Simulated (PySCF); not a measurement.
# WO₂⁻: doublet, from a end-on start

The runs use PySCF 2.14.0; PBE0, basis W def2-SVPD with ECP60, O def2-SVPD, scalar-relativistic core potentials, no spin–orbit coupling, density fitting.

## (1) The starting structure

3 atoms, charge -1, spin multiplicity 2.

Bond lengths: W1–O2 2.060 Å, O2–O3 1.445 Å. Angles: W1–O2–O3 119.9°.

Z-matrix (Å, degrees; charge -1 multiplicity 2):
```
W
O  1 2.0600
O  2 1.4450 1 119.89
```

## (2) First SCF at the start

One driver script runs all steps and calls PySCF; scf.py shows how it sets up the SCF of each step. The optimiser is the driver's own. After this first run the driver tries any further starts and a stability analysis.

Input file scf.py:

```python
from pyscf import gto, scf, dft
mol = gto.M(atom='''
W      0.000000     0.000000     0.000000
O      0.000000     0.000000     2.060000
O      1.252800     0.000000     2.780000''',
    basis={'W': 'def2-SVPD', 'O': 'def2-SVPD'},
    ecp={'W': 'def2-SVPD'},
    charge=-1, spin=1)
mf = dft.UKS(mol, xc='PBE0')
mf.grids.atom_grid = (50, 194)
aux = {'W': 'def2-universal-JKFIT', 'O': 'def2-universal-JKFIT'}
mf = mf.density_fit(auxbasis=aux)
mf.conv_tol = 1e-08
mf.diis_space = 10
mf.max_cycle = 60
mf.init_guess = 'minao'
mf.verbose = 4
mf.kernel()
```

The run is started by

```bash
$ OMP_NUM_THREADS=2 python axn.py task.json out
```

Q: Estimate the wall time on 2 threads of Arm Neoverse V2, shared host.

About 20 s, with a peak of 0.35 GiB.
